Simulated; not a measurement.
# HgTe (rocksalt type): Wannier functions and tight-binding models, part 3 of 4

Where do the localised orbitals of HgTe (rocksalt type) sit, how far are they spread, and how do the settings change that? Plan: PBE, anion s p, 6×6×6; PBE, anion s p, 4×4×4; PBE, anion p, 6×6×6; PBE, all s p, disentangled, 6×6×6; PBE, metal d and anion p, 6×6×6; PBE, metal d, 6×6×6; r2SCAN, anion s p, 6×6×6; r2SCAN, metal d, 6×6×6 (level, trial orbitals, Wannier mesh).

Plane waves, PAW; no spin-orbit coupling unless a run is so named. Earlier steps stand in the parts before.

**6. PBE, metal d and anion p, 6×6×6**

The input, input.yaml:

```yaml
crystal:
  lattice:
    - [0.0, 3.0434522825, 3.0434522825]
    - [3.0434522825, 0.0, 3.0434522825]
    - [3.0434522825, 3.0434522825, 0.0]
  atoms:
    - { symbol: Hg, position: [0.0, 0.0, 0.0] }
    - { symbol: Te, position: [0.5, 0.5, 0.5] }
kpoints:
  mp_grid: { grid: [6, 6, 6] }
  band_path:
    path:
      - [[0.0, 0.0, 0.0], [0.5, 9.129665274031e-35, 0.5], [0.625, 0.25, 0.625]]
      - [[0.375, 0.375, 0.75], [0.0, 0.0, 0.0], [0.5, 0.5, 0.5], [0.5, 0.25, 0.75], [0.5, 9.129665274031e-35, 0.5]]
    npoints: 10
hamiltonian:
  xc: pbe
scf:
  occupations: { method: fermi_dirac, width: 0.02 }
  n_extra_bands: 6
output:
  forces: false
  stress: false
  eigenvalues: true
  wannier:
    kmesh: [6, 6, 6]
    projections: [{ species: Hg, l: d, shell: 5 }, { species: Te, l: p, shell: 5 }]
    minimise: true
    write_hr: true
    conv_tol: 1.0e-08
    max_iter: 3000
  write_density: true
  write_potential: true
  elf: true
  volumetric_format: npy
```

The run is started by

```sh
$ dft run input.yaml --threads 4 --pin off --max-ram 3686MiB --backend cpu --events-out ev --progress --plain --runs-dir out
```

The program printed:

```text
Warning: RAYON_NUM_THREADS=4 ignored (pool sized by the plan → 4); use --threads N
scf.n_extra_bands = 6 over 18 filled bands (N_el = 36.0): the run solves 24 bands
Engine: dft, aarch64-unknown-linux-gnu
Pseudopotentials: kind: paw
Pseudopotential: Hg, paw, valence charge 20, recommended cutoff 420 eV (normal), Hg.paw
Pseudopotential: Te, paw, valence charge 16, recommended cutoff 420 eV (normal), Te.paw
Functional definition: PBE
  parameter kappa = 0.804
  parameter beta = 0.06672455060314922
  exchange = pbe_x(kappa = kappa, mu = beta*pi^2/3)
  correlation = pbe_c(beta = beta)
Crystal: 2 atoms, lattice volume = 56.381 Å³
Basis set: ecut = 420 eV, 1067 PW (Γ)
Bands: 24, of which v1, the nominal top of the filled ones, is band 18 counted from 1 (17 counted from 0)
Symmetry: 48 space group operations
Space group: Fm-3m (ITA 225), of the structure as read, at distance tolerance 3.8e-5 Å
k-points: 16 of 216
Non-local potential: Hg, projectors of the file, l = 0: 3, l = 1: 2, l = 2: 2, l = 3: 1
Non-local potential: Te, projectors of the file, l = 0: 2, l = 1: 2, l = 2: 2, l = 3: 2
PAW form: soft (Blöchl's): semilocal exchange-correlation on the pseudo side does not see the compensation charge
PAW one-centre angular grid: Hg, 590 points (default); XC on 64 Gauss nodes
PAW one-centre angular grid: Te, 590 points (default); XC on 64 Gauss nodes
Initial density: superposition of atomic densities (neutral atoms: chi_scale 0, normalization atom), corrected by the library's trained network
Initial wavefunctions: pseudopotential atomic-orbital guess
Functional: x = pbe(κ = 0.804, μ = 0.2195149727645171), c = pbe(β = 0.06672455060314922)
SCF iter   1: F=—  HF=-20793.479130 eV  |F-HF|=—  |Δ(HF+E_count)|=         —  Δρ=1.57e-3  dr2=2.39e-3  ethr=1.77e-3  ⟨swp⟩=6.4  Hψ=1864  notcnv=0
preconditioner: auto → LDOS  [insulator: Δε(μ)=0.129 eV  Ē_g=12.136 eV  σ=0.020 eV  W_gap=0.59  n_scr=14 (ndim 8)  ℏωp=21.0 eV  f_vac=0.026  D(μ)=2.81/eV (n_scr^D=26)  ε∞_Penn≈4.0  β→1.0]
SCF iter   2: F=—  HF=-20793.478617 eV  |F-HF|=—  |Δ(HF+E_count)|=   5.14e-4  Δρ=1.07e-3  dr2=6.58e-4  ethr=6.63e-6  ⟨swp⟩=2.6  Hψ=871  notcnv=0  defer=22
SCF iter   3: F=—  HF=-20793.478540 eV  |F-HF|=—  |Δ(HF+E_count)|=   7.68e-5  Δρ=4.29e-4  dr2=2.04e-4  ethr=1.83e-6  ⟨swp⟩=2.7  Hψ=661  notcnv=0  defer=22
SCF iter   4: F=—  HF=-20793.478474 eV  |F-HF|=—  |Δ(HF+E_count)|=   6.57e-5  Δρ=1.32e-4  dr2=1.01e-5  ethr=5.66e-7  ⟨swp⟩=2.2  Hψ=523  notcnv=0  defer=22
SCF iter   5: F=—  HF=-20793.478473 eV  |F-HF|=—  |Δ(HF+E_count)|=   1.07e-6  Δρ=3.39e-5  dr2=7.02e-7  ethr=2.79e-8  ⟨swp⟩=2.0  Hψ=587  notcnv=0  defer=22
SCF iter   6: F=-20793.478473 eV  HF=-20793.478473 eV  |F-HF|=1.04e-8  |Δ(HF+E_count)|=   2.11e-7  Δρ=8.07e-6  dr2=4.20e-8  ethr=2.78e-10  ⟨swp⟩=7.1  Hψ=1631  notcnv=0
SCF 1 converged in 6 iterations: F = -20793.478473 eV  dr2 = 4.20e-8
NSCF: frozen V_eff on 62 k-points
NSCF: frozen V_eff on 19 k-points
WARN: eigensolver did not converge (k=12): 1 band(s) unlocked after 20 sweeps at ethr=1.77e-12 eV (storage-precision floor; scheduled 1.00e-12 eV) (lowest unlocked band 23, counted from 0; max residual 7.64e-5 eV among the unlocked bands, 7.64e-5 eV over every band; other slots of this pass that fall short are told together in one closing line; warning suppressed until the next SCF loop or pass starts)
the Wannier pass solved 19 of the 216 points of its mesh, and has the states at the others by symmetry: states obtained by the crystal's operations at points that were solved too leave a residual of 2.09e-13 eV (read by the count's bands and the next), within 4.17e-6 eV
NSCF: frozen V_eff on 19 k-points
the Wannier pass solved 19 of the 216 points of its mesh, and has the states at the others by symmetry: states obtained by the crystal's operations at points that were solved too leave a residual of 4.40e-13 eV (read by the count's bands and the next), within 4.17e-6 eV
SCF converged after 6 iterations
Free energy (F): -20793.478473 eV
Harris-Foulkes:  -20793.478473 eV  (|F-HF|=1.04e-8)
Internal energy: -20793.475173 eV  (E = F + TS)
E sigma→0 (E₀):  -20793.476823 eV
Entropy (-TS):   -0.003300 eV (-1.650 meV/atom)
Fermi energy:    11.320136 eV
--- Per-component energies (eV) ---
  E_band       = -675.307591
  E_kinetic    = 783.718565
  E_local      = -3977.319500  (includes V_loc(G=0)·N_el)
  E_nonlocal   = -237.960714
  E_hartree    = 1971.755950
  E_xc         = -344.646320
  E_vxc        = -366.375571  (∫ρ·V_xc dr)
  E_paw        = -14606.492099  (= ΣΔE_a)
  E_vpaw       = -820.868729  (= ΣTr[D̂ρ^β])
  E_aug_tail   = 0.000761  (compensation charges beyond the density's cutoff)
  E_ewald      = -4382.531815
  E_smearing   = -0.003300  (= −TS)
  E_closure    = -0.000000  (closes the sum)
  Σ components = -20793.478473   (vs F -20793.478473, Δ=0.00e0)
--- Band table (eV; the first three rows and the last of 16) ---
  k-point 0: bands = ["-103.4610", "-51.9089", "-51.9089", "-51.9089", "-25.4668", "-25.4668", "-25.4662", "-25.4662", "-25.4662", "-0.8579", "4.5171", "4.5171", "4.5756", "4.5756", "4.5756", "10.3055", "10.4905", "10.4905", "10.4905", "18.9373", "18.9373", "18.9373", "19.0059", "19.0059"]
  k-point 1: bands = ["-103.4610", "-51.9090", "-51.9089", "-51.9089", "-25.4667", "-25.4667", "-25.4661", "-25.4659", "-25.4659", "-0.6200", "4.4270", "4.4270", "4.5396", "4.6133", "4.6133", "8.0923", "10.7086", "10.7086", "12.5520", "16.8178", "17.5068", "17.5068", "18.8731", "19.5967"]
  k-point 2: bands = ["-103.4610", "-51.9092", "-51.9089", "-51.9089", "-25.4667", "-25.4667", "-25.4658", "-25.4652", "-25.4652", "-0.0267", "4.2502", "4.2502", "4.3493", "4.7006", "4.7006", "6.3073", "11.1980", "11.1980", "13.7351", "15.3266", "15.8869", "15.8869", "19.7878", "20.8893"]
  k-point 15: bands = ["-103.4610", "-51.9092", "-51.9091", "-51.9091", "-25.4672", "-25.4661", "-25.4660", "-25.4649", "-25.4643", "0.3011", "4.3907", "4.4861", "4.6634", "4.8217", "5.2948", "7.0862", "7.4351", "8.4066", "11.9060", "16.9936", "17.2419", "19.2076", "21.1266", "22.5898"]
Wannier search: line search 1 of at most 3000: gauge-dependent spread (as the search counts it) 0.7605336 Å², largest recent change 9.4e-2 Å² and fall left 1.0e-4 Å² against conv_tol 1.0e-8 Å², 0 stops escaped
```

Wall time 3.3 s (4 threads of Arm Neoverse V1, shared host); peak memory 0.41 GiB.

The eigensolver's warning concerns residuals under 0.0001 eV, too small to move the results.

wannier.win names the bands that the functions span: 11-15, combinations of 16-19 (counted from 1; 18 are filled by count, though the bands overlap). Combinations are drawn from entangled bands, so such a model needn't follow any one band.

The head of wannier.spreads.toml:

```toml
omega_i_ang2 = 14.385858095154163
omega_d_ang2 = 0.0000000000000000000000028750508253615436
omega_od_ang2 = 0.6706515337018648
omega_total_ang2 = 15.056509628856027
least_projectability = 0.7073063177075476
b_vectors_match_mmn = true
n_iter = 36
converged = true
rejected_fitted_steps = 1
```

The functions (centres in Å, on-site energies from the highest level of the last filled band):

```
n      x      y      z  spread (Å²)  on-site (eV)  nearest atoms  distance (Å)
1  0.000  0.000  0.000        1.136        -6.527            Hg1          0.00
2  0.000  0.000  0.000        0.774        -6.800            Hg1          0.00
3  0.000  0.000  0.000        0.774        -6.800            Hg1          0.00
4  0.000  0.000  0.000        1.136        -6.527            Hg1          0.00
5  0.000  0.000  0.000        0.774        -6.800            Hg1          0.00
6  3.043  3.043  3.043        3.488        -3.099            Te2          0.00
7  3.043  3.043  3.043        3.488        -3.099            Te2          0.00
8  3.043  3.043  3.043        3.488        -3.099            Te2          0.00
```

The largest hoppings ⟨m, 0|H|n, R⟩, one of each Hermitian pair (signs follow the phases of the functions):

```
m  n       R  distance (Å)  t (eV)
6  6  0 1 -1          4.30   0.632
8  8  1 -1 0          4.30   0.632
7  7   0 1 0          4.30   0.632
7  1   0 0 1          3.04   0.573
7  1   1 1 0          3.04  -0.573
6  1   1 1 0          3.04  -0.573
6  1   0 0 1          3.04   0.573
7  4   1 0 0          3.04   0.497
```

Interpolated bands at the corners of the path, eV from the highest level of the last filled band:

```
point     e1     e2     e3     e4     e5     e6     e7     e8
    Γ  -6.98  -6.98  -6.92  -6.92  -6.92  -1.01  -1.01  -1.01
    X  -7.06  -6.88  -6.68  -6.68  -6.09  -4.57  -2.57  -2.57
    U  -7.09  -7.07  -6.82  -6.71  -6.36  -4.61  -3.99  -1.64
    K  -7.09  -7.07  -6.82  -6.71  -6.36  -4.61  -3.99  -1.64
    Γ  -6.98  -6.98  -6.92  -6.92  -6.92  -1.01  -1.01  -1.01
    L  -7.43  -7.33  -7.33  -6.75  -6.75  -5.79   0.00   0.00
    W  -7.17  -6.94  -6.94  -6.67  -6.25  -3.53  -3.53  -3.05
    X  -7.06  -6.88  -6.68  -6.68  -6.09  -4.57  -2.57  -2.57
```

Along the path each interpolated band stays within 0.03, 0.01, 0.01, 0.01, 0.01, 0.78, 0.68, 0.53 eV of the nearest computed level, from the lowest band up.

**7. PBE, metal d, 6×6×6**

Edit input.yaml of step 6 so:

```diff
@@ -26,3 +26,3 @@
     kmesh: [6, 6, 6]
-    projections: [{ species: Hg, l: d, shell: 5 }, { species: Te, l: p, shell: 5 }]
+    projections: [{ species: Hg, l: d, shell: 5 }]
     minimise: true
@@ -31,5 +31 @@
     max_iter: 3000
-  write_density: true
-  write_potential: true
-  elf: true
-  volumetric_format: npy
```

The run is started by

```sh
$ dft run input.yaml --threads 4 --pin off --max-ram 3686MiB --backend cpu --events-out ev --progress --plain --runs-dir out
```

The program printed:

```text
Warning: RAYON_NUM_THREADS=4 ignored (pool sized by the plan → 4); use --threads N
scf.n_extra_bands = 6 over 18 filled bands (N_el = 36.0): the run solves 24 bands
[... 9 set-up lines as earlier in the session ...]
Crystal: 2 atoms, lattice volume = 56.381 Å³
Basis set: ecut = 420 eV, 1067 PW (Γ)
Bands: 24, of which v1, the nominal top of the filled ones, is band 18 counted from 1 (17 counted from 0)
[... 2 set-up lines as earlier in the session ...]
k-points: 16 of 216
[... 8 set-up lines as earlier in the session ...]
SCF iter   1: F=—  HF=-20793.479130 eV  |F-HF|=—  |Δ(HF+E_count)|=         —  Δρ=1.57e-3  dr2=2.39e-3  ethr=1.77e-3  ⟨swp⟩=6.4  Hψ=1864  notcnv=0
preconditioner: auto → LDOS  [insulator: Δε(μ)=0.129 eV  Ē_g=12.136 eV  σ=0.020 eV  W_gap=0.59  n_scr=14 (ndim 8)  ℏωp=21.0 eV  f_vac=0.026  D(μ)=2.81/eV (n_scr^D=26)  ε∞_Penn≈4.0  β→1.0]
SCF iter   2: F=—  HF=-20793.478617 eV  |F-HF|=—  |Δ(HF+E_count)|=   5.14e-4  Δρ=1.07e-3  dr2=6.58e-4  ethr=6.63e-6  ⟨swp⟩=2.6  Hψ=871  notcnv=0  defer=22
SCF iter   3: F=—  HF=-20793.478540 eV  |F-HF|=—  |Δ(HF+E_count)|=   7.68e-5  Δρ=4.29e-4  dr2=2.04e-4  ethr=1.83e-6  ⟨swp⟩=2.7  Hψ=661  notcnv=0  defer=22
SCF iter   4: F=—  HF=-20793.478474 eV  |F-HF|=—  |Δ(HF+E_count)|=   6.57e-5  Δρ=1.32e-4  dr2=1.01e-5  ethr=5.66e-7  ⟨swp⟩=2.2  Hψ=523  notcnv=0  defer=22
SCF iter   5: F=—  HF=-20793.478473 eV  |F-HF|=—  |Δ(HF+E_count)|=   1.07e-6  Δρ=3.39e-5  dr2=7.02e-7  ethr=2.79e-8  ⟨swp⟩=2.0  Hψ=587  notcnv=0  defer=22
SCF iter   6: F=-20793.478473 eV  HF=-20793.478473 eV  |F-HF|=1.04e-8  |Δ(HF+E_count)|=   2.11e-7  Δρ=8.07e-6  dr2=4.20e-8  ethr=2.78e-10  ⟨swp⟩=7.1  Hψ=1631  notcnv=0
SCF 1 converged in 6 iterations: F = -20793.478473 eV  dr2 = 4.20e-8
NSCF: frozen V_eff on 62 k-points
NSCF: frozen V_eff on 19 k-points
WARN: eigensolver did not converge (k=12): 1 band(s) unlocked after 20 sweeps at ethr=1.77e-12 eV (storage-precision floor; scheduled 1.00e-12 eV) (lowest unlocked band 23, counted from 0; max residual 7.64e-5 eV among the unlocked bands, 7.64e-5 eV over every band; other slots of this pass that fall short are told together in one closing line; warning suppressed until the next SCF loop or pass starts)
the Wannier pass solved 19 of the 216 points of its mesh, and has the states at the others by symmetry: states obtained by the crystal's operations at points that were solved too leave a residual of 2.09e-13 eV (read by the count's bands and the next), within 4.17e-6 eV
SCF converged after 6 iterations
Free energy (F): -20793.478473 eV
Harris-Foulkes:  -20793.478473 eV  (|F-HF|=1.04e-8)
Internal energy: -20793.475173 eV  (E = F + TS)
E sigma→0 (E₀):  -20793.476823 eV
Entropy (-TS):   -0.003300 eV (-1.650 meV/atom)
Fermi energy:    11.320136 eV
--- Per-component energies (eV) ---
  E_band       = -675.307591
  E_kinetic    = 783.718565
  E_local      = -3977.319500  (includes V_loc(G=0)·N_el)
  E_nonlocal   = -237.960714
  E_hartree    = 1971.755950
  E_xc         = -344.646320
  E_vxc        = -366.375571  (∫ρ·V_xc dr)
  E_paw        = -14606.492099  (= ΣΔE_a)
  E_vpaw       = -820.868729  (= ΣTr[D̂ρ^β])
  E_aug_tail   = 0.000761  (compensation charges beyond the density's cutoff)
  E_ewald      = -4382.531815
  E_smearing   = -0.003300  (= −TS)
  E_closure    = -0.000000  (closes the sum)
  Σ components = -20793.478473   (vs F -20793.478473, Δ=0.00e0)
--- Band table (eV; the first three rows and the last of 16) ---
  k-point 0: bands = ["-103.4610", "-51.9089", "-51.9089", "-51.9089", "-25.4668", "-25.4668", "-25.4662", "-25.4662", "-25.4662", "-0.8579", "4.5171", "4.5171", "4.5756", "4.5756", "4.5756", "10.3055", "10.4905", "10.4905", "10.4905", "18.9373", "18.9373", "18.9373", "19.0059", "19.0059"]
  k-point 1: bands = ["-103.4610", "-51.9090", "-51.9089", "-51.9089", "-25.4667", "-25.4667", "-25.4661", "-25.4659", "-25.4659", "-0.6200", "4.4270", "4.4270", "4.5396", "4.6133", "4.6133", "8.0923", "10.7086", "10.7086", "12.5520", "16.8178", "17.5068", "17.5068", "18.8731", "19.5967"]
  k-point 2: bands = ["-103.4610", "-51.9092", "-51.9089", "-51.9089", "-25.4667", "-25.4667", "-25.4658", "-25.4652", "-25.4652", "-0.0267", "4.2502", "4.2502", "4.3493", "4.7006", "4.7006", "6.3073", "11.1980", "11.1980", "13.7351", "15.3266", "15.8869", "15.8869", "19.7878", "20.8893"]
  k-point 15: bands = ["-103.4610", "-51.9092", "-51.9091", "-51.9091", "-25.4672", "-25.4661", "-25.4660", "-25.4649", "-25.4643", "0.3011", "4.3907", "4.4861", "4.6634", "4.8217", "5.2948", "7.0862", "7.4351", "8.4066", "11.9060", "16.9936", "17.2419", "19.2076", "21.1266", "22.5898"]
Wannier search: line search 1 of at most 3000: gauge-dependent spread (as the search counts it) 0.2410127 Å², largest recent change 2.3e-2 Å² and fall left 1.0e-5 Å² against conv_tol 1.0e-8 Å², 0 stops escaped
```

Run time: 2 s. Hardware: 4 threads of Arm Neoverse V1, shared host; peak memory 0.36 GiB.

The eigensolver's warning concerns residuals under 0.0001 eV, too small to move the results.

wannier.win, as written (k points left out):

```
! dft wannier90 interface
! projections by site (counted from 0) and shell: 0 5D
! states of the run's bands (counted from 1): 11-15
! their least projectability: 0.7101
num_bands = 5
num_wann  = 5
num_iter  = 2000
conv_tol = 1e-8
conv_window = 5
guiding_centres = true
write_hr = true

begin unit_cell_cart
Ang
  0.0  3.0434522825  3.0434522825
  3.0434522825  0.0  3.0434522825
  3.0434522825  3.0434522825  0.0
end unit_cell_cart

begin atoms_frac
Hg  0.0  0.0  0.0
Te  0.5  0.5  0.5
end atoms_frac

mp_grid = 6 6 6
```

wannier.win names the bands that the functions span: 11-15 (counted from 1; 18 are filled by count, though the bands overlap).

The head of wannier.spreads.toml:

```toml
omega_i_ang2 = 7.9662411138928135
omega_d_ang2 = 0.0000000000000000000000002633192203856683
omega_od_ang2 = 0.235962589374891
omega_total_ang2 = 8.202203703267704
least_projectability = 0.7101244498502617
b_vectors_match_mmn = true
n_iter = 29
converged = true
rejected_fitted_steps = 1
```

The functions (centres in Å, on-site energies from the highest level of the last filled band):

| n | x | y | z | spread (Å²) | on-site (eV) | nearest atoms | distance (Å) |
| --- | --- | --- | --- | --- | --- | --- | --- |
| 1 | 0.000 | 0.000 | 0.000 | 2.294 | -7.010 | Hg1 | 0.00 |
| 2 | 0.000 | 0.000 | 0.000 | 1.204 | -6.898 | Hg1 | 0.00 |
| 3 | 0.000 | 0.000 | 0.000 | 1.204 | -6.898 | Hg1 | 0.00 |
| 4 | 0.000 | 0.000 | 0.000 | 2.295 | -7.009 | Hg1 | 0.00 |
| 5 | 0.000 | 0.000 | 0.000 | 1.204 | -6.898 | Hg1 | 0.00 |

The largest hoppings ⟨m, 0|H|n, R⟩, one of each Hermitian pair (signs follow the phases of the functions):

```
m  n        R  distance (Å)  t (eV)
1  1   1 1 -1          6.09   0.110
4  4   1 -1 1          6.09   0.081
4  4  1 -1 -1          6.09   0.081
4  4   1 -1 0          4.30  -0.066
4  4    0 0 1          4.30  -0.066
4  1  1 -1 -1          6.09  -0.049
1  4  1 -1 -1          6.09  -0.049
1  4   1 -1 1          6.09   0.049
4  1   1 -1 1          6.09   0.049
1  1    0 1 0          4.30  -0.047
1  1   1 0 -1          4.30  -0.047
1  1    1 0 0          4.30  -0.047
1  1   0 1 -1          4.30  -0.047
3  2   1 -1 0          4.30  -0.042
```

Interpolated bands at the corners of the path, eV from the highest level of the last filled band:

| point | e1 | e2 | e3 | e4 | e5 |
| --- | --- | --- | --- | --- | --- |
| Γ | -6.98 | -6.98 | -6.92 | -6.92 | -6.92 |
| X | -7.06 | -6.88 | -6.68 | -6.68 | -6.09 |
| U | -7.09 | -7.06 | -6.82 | -6.71 | -6.39 |
| K | -7.09 | -7.06 | -6.82 | -6.71 | -6.39 |
| Γ | -6.98 | -6.98 | -6.92 | -6.92 | -6.92 |
| L | -7.43 | -7.33 | -7.33 | -6.75 | -6.75 |
| W | -7.21 | -6.94 | -6.94 | -6.68 | -6.19 |
| X | -7.06 | -6.88 | -6.68 | -6.68 | -6.09 |

Along the path each interpolated band stays within 0.01, 0.01, 0.01, 0.00, 0.06 eV of the nearest computed level, from the lowest band up.

(Part 3 of 4 ends here.)
